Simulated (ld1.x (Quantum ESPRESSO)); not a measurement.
**Th, RRKJ: a sweep of the radius of the s waves**

Aim: generate and test one potential in full, then change the radius of the s waves and see what happens to hardness, ghosts and transferability.

Program: ld1.x (Quantum ESPRESSO) 7.5. Reference atom: PBEsol, fully relativistic, spherical and spin-unpolarised. All values are calculated.

3 further runs of the same task are left out: 3 set aside as unsound or not needed.

## Step 1: Starting point

The settings as typed:

| Item | Value |
| --- | --- |
| element | thorium (Th, Z = 90) |
| type | norm-conserving RRKJ (Kleinman–Bylander form) |
| frozen core | [Xe] 4f14 5d10 |
| valence charge | 12 |
| reference configuration | 5f0 6s2 6p6 6d2 7s1.5 7p0.5 |
| partial waves | 6s (bound): rc 2.20 bohr; 6d (bound): rc 3.50 bohr; 5f (bound, empty): rc 2.05 bohr; 6p (bound): rc 2.70 bohr |
| occupied shells without a wave | 7p, 7s |
| local potential | the p channel |
| core correction | not asked for |

An earlier all-electron run gives the scale for the radii.

All-electron outer shells of the reference configuration (PBEsol, scalar-relativistic, ld1.x):

```csv
shell,level (eV),outermost node (bohr),outermost maximum (bohr)
5p,-191.18,0.42,0.73
5d,-91.55,0.44,0.83
6s,-46.64,0.81,1.40
6p,-24.02,0.93,1.67
7s,-4.87,1.82,3.49
5f,-4.50,0.46,1.15
6d,-3.63,1.12,2.40
7p,-1.56,2.26,4.83
```

## Step 2: The first potential

Th.in reads:

```
 &input
   title='Th', zed=90., rel=2, dft='PBESOL', iswitch=3,
   config='[Rn] 5f0 6d2 7s1.5 7p0.5', rel_dist='average',
   nld=7, rlderiv=3.80, eminld=-5.0, emaxld=5.0, deld=0.02
 /
 &inputp
   pseudotype=2, tm=.false., rho0=0.005, lloc=1,
   nlcc=.false.,
   file_pseudopw='Th.UPF', file_wfcaegen='ae.wfc', file_wfcncgen='nc.wfc', file_beta='beta', file_chi='chi'
 /
4
6S  1  0   2.00   0.00  2.20  2.20  0.0
6D  3  2   2.00   0.00  3.50  3.50  0.0
5F  4  3   0.00   0.00  2.05  2.05  0.0
6P  2  1   6.00   0.00  2.70  2.70  0.0
 &test
   configts(1)='5f0 6s2 6p6 6d2 7s1.5 7p0.5'
 /
```

Started as:

```bash
$ ld1.x < Th.in > Th.out
```

The output, Th.out (without the banner and most projector matrices):

```text
     Program LD1 v.7.5
 classical turning point too close to mesh           7           1           1
 classical turning point too close to mesh           7           1          -2
     --------------------------- All-electron run ----------------------------

     Th
     dirac relativistic calculation

     atomic number is 90.00
     dft =PBESOL   lsd =0 sic =0 latt =0  beta=0.20 tr2=1.0E-14
     Exchange-correlation= PBESOL
                           (   1   4  10   8   0   0   0)
     mesh =1289 r(mesh) =  99.50325 a.u. xmin = -7.00 dx = 0.01250
     1 Ry =  13.60569312 eV, c = 137.03599908

     n l j   nl                  e(Ry)          e(Ha)          e(eV)
     Spin orbit split results
     1 0 0.5 1S 1( 2.00)     -8068.8293     -4034.4146   -109782.0152
     2 0 0.5 2S 1( 2.00)     -1494.5971      -747.2986    -20335.0296
     2 1 0.5 2P 1( 2.00)     -1439.9363      -719.9682    -19591.3316
     2 1 1.5 2P 1( 4.00)     -1187.6079      -593.8040    -16158.2289
     3 0 0.5 3S 1( 2.00)      -374.5140      -187.2570     -5095.5221
     3 1 0.5 3P 1( 2.00)      -349.7483      -174.8742     -4758.5685
     3 1 1.5 3P 1( 4.00)      -291.9572      -145.9786     -3972.2798
     4 0 0.5 4S 1( 2.00)       -94.1436       -47.0718     -1280.8891
     4 1 0.5 4P 1( 2.00)       -83.0808       -41.5404     -1130.3724
     4 1 1.5 4P 1( 4.00)       -68.1792       -34.0896      -927.6254
     3 2 1.5 3D 1( 4.00)      -252.5203      -126.2601     -3435.7137
     3 2 2.5 3D 1( 6.00)      -240.6653      -120.3326     -3274.4175
     5 0 0.5 5S 1( 2.00)       -20.7668       -10.3834      -282.5467
     5 1 0.5 5P 1( 2.00)       -16.5572        -8.2786      -225.2716
     5 1 1.5 5P 1( 4.00)       -13.1353        -6.5677      -178.7149
     4 2 1.5 4D 1( 4.00)       -50.4940       -25.2470      -687.0065
     4 2 2.5 4D 1( 6.00)       -47.7393       -23.8697      -649.5267
     6 0 0.5 6S 1( 2.00)        -3.4070        -1.7035       -46.3540
     5 2 1.5 5D 1( 4.00)        -6.9908        -3.4954       -95.1141
     5 2 2.5 5D 1( 6.00)        -6.4877        -3.2439       -88.2697
     4 3 2.5 4F 1( 6.00)       -24.5354       -12.2677      -333.8216
     4 3 3.5 4F 1( 8.00)       -23.8331       -11.9166      -324.2663
     6 1 0.5 6P 1( 2.00)        -2.1936        -1.0968       -29.8448
     6 1 1.5 6P 1( 4.00)        -1.6143        -0.8072       -21.9642
     5 3 2.5 5F 1( 0.00)        -0.3472        -0.1736        -4.7234
     5 3 3.5 5F 1( 0.00)        -0.2990        -0.1495        -4.0676
     6 2 1.5 6D 1( 0.80)        -0.2897        -0.1448        -3.9412
     6 2 2.5 6D 1( 1.20)        -0.2501        -0.1250        -3.4025
     7 0 0.5 7S 1( 1.50)        -0.3571        -0.1785        -4.8581
     7 1 0.5 7P 1( 0.17)        -0.1510        -0.0755        -2.0546
     7 1 1.5 7P 1( 0.33)        -0.1035        -0.0518        -1.4088
     Averaged results
     1 0     1S 1( 2.00)     -8068.8293     -4034.4146   -109782.0152
     2 0     2S 1( 2.00)     -1494.5971      -747.2986    -20335.0296
     2 1     2P 1( 6.00)     -1271.7174      -635.8587    -17302.5965
     3 0     3S 1( 2.00)      -374.5140      -187.2570     -5095.5221
     3 1     3P 1( 6.00)      -311.2209      -155.6104     -4234.3760
     4 0     4S 1( 2.00)       -94.1436       -47.0718     -1280.8891
     4 1     4P 1( 6.00)       -73.1464       -36.5732      -995.2078
     3 2     3D 1(10.00)      -245.4073      -122.7036     -3338.9360
     5 0     5S 1( 2.00)       -20.7668       -10.3834      -282.5467
     5 1     5P 1( 6.00)       -14.2759        -7.1380      -194.2338
     4 2     4D 1(10.00)       -48.8412       -24.4206      -664.5186
     6 0     6S 1( 2.00)        -3.4070        -1.7035       -46.3540
     5 2     5D 1(10.00)        -6.6889        -3.3445       -91.0075
     4 3     4F 1(14.00)       -24.1341       -12.0671      -328.3614
     6 1     6P 1( 6.00)        -1.8074        -0.9037       -24.5911
     5 3     5F 1( 0.00)        -0.3196        -0.1598        -4.3487
     6 2     6D 1( 2.00)        -0.2659        -0.1330        -3.6180
     7 0     7S 1( 1.50)        -0.3571        -0.1785        -4.8581
     7 1     7P 1( 0.50)        -0.1194        -0.0597        -1.6241

     final scf error:  8.3E-15 reached in  28 iterations

     Etot =  -53059.689769 Ry,  -26529.844885 Ha, -721913.856198 eV

     Ekin =   64355.130866 Ry,   32177.565433 Ha,  875596.161448 eV
     Encl = -136362.524865 Ry,  -68181.262433 Ha,-1855306.666796 eV
     Eh   =   19853.367626 Ry,    9926.683813 Ha,  270118.827373 eV
     Exc  =    -905.663395 Ry,    -452.831697 Ha,  -12322.178223 eV

     normalization and overlap integrals

     s(1S/1S) =  1.000000  <r> =   0.0141  <r2> =    0.0003  r(max) =   0.0084
     s(2S/2S) =  1.000000  <r> =   0.0584  <r2> =    0.0041  r(max) =   0.0498
     s(2P/2P) =  1.000000  <r> =   0.0475  <r2> =    0.0028  r(max) =   0.0364
     s(2P/2P) =  1.000000  <r> =   0.0574  <r2> =    0.0040  r(max) =   0.0445
     s(3S/3S) =  1.000000  <r> =   0.1521  <r2> =    0.0266  r(max) =   0.1405
     s(3P/3P) =  1.000000  <r> =   0.1431  <r2> =    0.0240  r(max) =   0.1320
     s(3P/3P) =  1.000000  <r> =   0.1610  <r2> =    0.0301  r(max) =   0.1477
     s(4S/4S) =  1.000000  <r> =   0.3315  <r2> =    0.1242  r(max) =   0.3167
     s(4P/4P) =  1.000000  <r> =   0.3303  <r2> =    0.1243  r(max) =   0.3128
     s(4P/4P) =  1.000000  <r> =   0.3665  <r2> =    0.1526  r(max) =   0.3457
     s(3D/3D) =  1.000000  <r> =   0.1390  <r2> =    0.0227  r(max) =   0.1151
     s(3D/3D) =  1.000000  <r> =   0.1444  <r2> =    0.0243  r(max) =   0.1195
     s(5S/5S) =  1.000000  <r> =   0.6978  <r2> =    0.5445  r(max) =   0.6621
     s(5P/5P) =  1.000000  <r> =   0.7286  <r2> =    0.5962  r(max) =   0.6789
     s(5P/5P) =  1.000000  <r> =   0.8079  <r2> =    0.7326  r(max) =   0.7503
     s(4D/4D) =  1.000000  <r> =   0.3644  <r2> =    0.1531  r(max) =   0.3329
     s(4D/4D) =  1.000000  <r> =   0.3754  <r2> =    0.1622  r(max) =   0.3457
     s(6S/6S) =  1.000000  <r> =   1.5364  <r2> =    2.6349  r(max) =   1.4193
     s(5D/5D) =  1.000000  <r> =   0.9138  <r2> =    0.9485  r(max) =   0.8189
     s(5D/5D) =  1.000000  <r> =   0.9422  <r2> =    1.0085  r(max) =   0.8502
     s(4F/4F) =  1.000000  <r> =   0.3677  <r2> =    0.1589  r(max) =   0.2938
     s(4F/4F) =  1.000000  <r> =   0.3732  <r2> =    0.1636  r(max) =   0.2975
     s(6P/6P) =  1.000000  <r> =   1.7180  <r2> =    3.3140  r(max) =   1.5491
     s(6P/6P) =  1.000000  <r> =   1.9436  <r2> =    4.2484  r(max) =   1.7336
     s(5F/5F) =  1.000000  <r> =   1.5772  <r2> =    3.1050  r(max) =   1.1476
     s(5F/5F) =  1.000000  <r> =   1.6250  <r2> =    3.3170  r(max) =   1.1621
     s(6D/6D) =  1.000000  <r> =   3.0098  <r2> =   10.6370  r(max) =   2.3695
     s(6D/6D) =  1.000000  <r> =   3.1739  <r2> =   11.8631  r(max) =   2.4601
     s(7S/7S) =  1.000000  <r> =   4.0165  <r2> =   18.1670  r(max) =   3.4910
     s(7P/7P) =  1.000000  <r> =   5.1876  <r2> =   30.7159  r(max) =   4.3719
     s(7P/7P) =  1.000000  <r> =   6.0286  <r2> =   41.6338  r(max) =   5.0163

     ------------------------ End of All-electron run ------------------------

     --------------------- Generating NC pseudopotential ---------------------

      Generating local pot.: lloc=1, j= 0.50, matching radius rcloc =   2.7000

      Generating local pot.: lloc=1, j= 1.50, matching radius rcloc =   2.7000

     Fully relativistic calculation: |psi|^2

     Wfc 6S LC norm =  0.99973152 SC norm =  0.00026848 missing  0.00000000

     Wfc 6D LC norm =  0.99992937 SC norm =  0.00007060 missing  0.00000003

     Wfc 6D LC norm =  0.99993657 SC norm =  0.00006126 missing  0.00000216

     Wfc 5F LC norm =  0.99974826 SC norm =  0.00025173 missing  0.00000000

     Wfc 5F LC norm =  0.99975993 SC norm =  0.00023978 missing  0.00000029

      Wfc   6S  rcut= 2.226  Estimated cut-off energy=       10.98 Ry
      Using 4 Bessel functions for this wfc, rho(0) = 0.005
      This function has    0 nodes for 0 < r <    2.226

      Wfc   6D  rcut= 3.491  Estimated cut-off energy=       19.25 Ry
      This function has    0 nodes for 0 < r <    3.491

      Wfc   6D  rcut= 3.491  Estimated cut-off energy=       19.19 Ry
      This function has    0 nodes for 0 < r <    3.491

      Wfc   5F  rcut= 2.065  Estimated cut-off energy=       69.68 Ry
      This function has    0 nodes for 0 < r <    2.065

      Wfc   5F  rcut= 2.065  Estimated cut-off energy=       69.61 Ry
      This function has    0 nodes for 0 < r <    2.065

       Warning: n=3, l=1 expected 1 nodes, found 0
       Setting wfc to zero for this iteration
       (This warning will only be printed once per wavefunction)

     ------------------- End of pseudopotential generation -------------------

 classical turning point too close to mesh           7           1           1
 classical turning point too close to mesh           7           1          -2
     [... the all-electron block is printed once more ...]


     Computing logarithmic derivative in   3.78657
     Message from routine compute phi:
     negative determinant

      ld=  -0.128234 f2ae -0.157535 faenor  0.495875

       Warning: n=1, l=0 expected 0 nodes, found 1
       Setting wfc to zero for this iteration
       (This warning will only be printed once per wavefunction)

     Message from routine run_pseudo:
     Warning: convergence not achieved
     Computing logarithmic derivative in   3.78657
     Computing the partial wave expansion
     R is outside the sphere for l=    0 j= 0.50
       no projector for channel:   1
       no projector for channel:   1
     R is outside the sphere for l=    2 j= 1.50
     R is outside the sphere for l=    2 j= 2.50
     R is outside the sphere for l=    3 j= 2.50
     R is outside the sphere for l=    3 j= 3.50

     ---------------------- Testing the pseudopotential ----------------------

     Th
     dirac relativistic calculation

     atomic number is 90.00   valence charge is 12.00
     dft =PBESOL   lsd =0 sic =0 latt =0  beta=0.20 tr2=1.0E-14
     mesh =1289 r(mesh) =  99.50325 xmin = -7.00 dx = 0.01250

     n l  j  nl             e AE (Ry)       e PS (Ry)    De AE-PS (Ry)
     4 3 2.5 5F   1( 0.00)       -0.34716       -0.34613       -0.00103
     4 3 3.5 5F   1( 0.00)       -0.29896       -0.29762       -0.00135
     1 0 0.5 6S   1( 2.00)       -3.40696       -3.40512       -0.00184
     2 1 0.5 6P   1( 2.00)       -2.19355       -1.77955       -0.41401  !
     2 1 1.5 6P   1( 4.00)       -1.61434       -1.77955        0.16521  !
     3 2 1.5 6D   1( 0.80)       -0.28968       -0.28269       -0.00699  !
     3 2 2.5 6D   1( 1.20)       -0.25008       -0.24305       -0.00704  !
     2 0 0.5 7S   1( 1.50)       -0.35706       -0.56377        0.20671  !
     3 1 0.5 7P   1( 0.17)       -0.15101       -0.15101        0.00000
     3 1 1.5 7P   1( 0.33)       -0.10355       -0.10355        0.00000

     eps = 6.3E-12  iter =201

     Etot =  -53059.689769 Ry,  -26529.844885 Ha, -721913.856198 eV
     Etotps =   -73.594977 Ry,     -36.797488 Ha,   -1001.310671 eV

     Ekin =      17.361714 Ry,       8.680857 Ha,     236.218155 eV
     Encl =    -138.257603 Ry,     -69.128802 Ha,   -1881.090522 eV
     Ehrt =      57.391569 Ry,      28.695784 Ha,     780.852073 eV
     Ecxc =      -8.879510 Ry,      -4.439755 Ha,    -120.811895 eV
     Epseu=      -1.211146 Ry,      -0.605573 Ha,     -16.478483 eV

     ---------------------- End of pseudopotential test ----------------------
```

Run time: 17 s. Hardware: 1 thread, shared host. (Generation and the later configuration tests together.)

(Continued in part 2 of 3.)
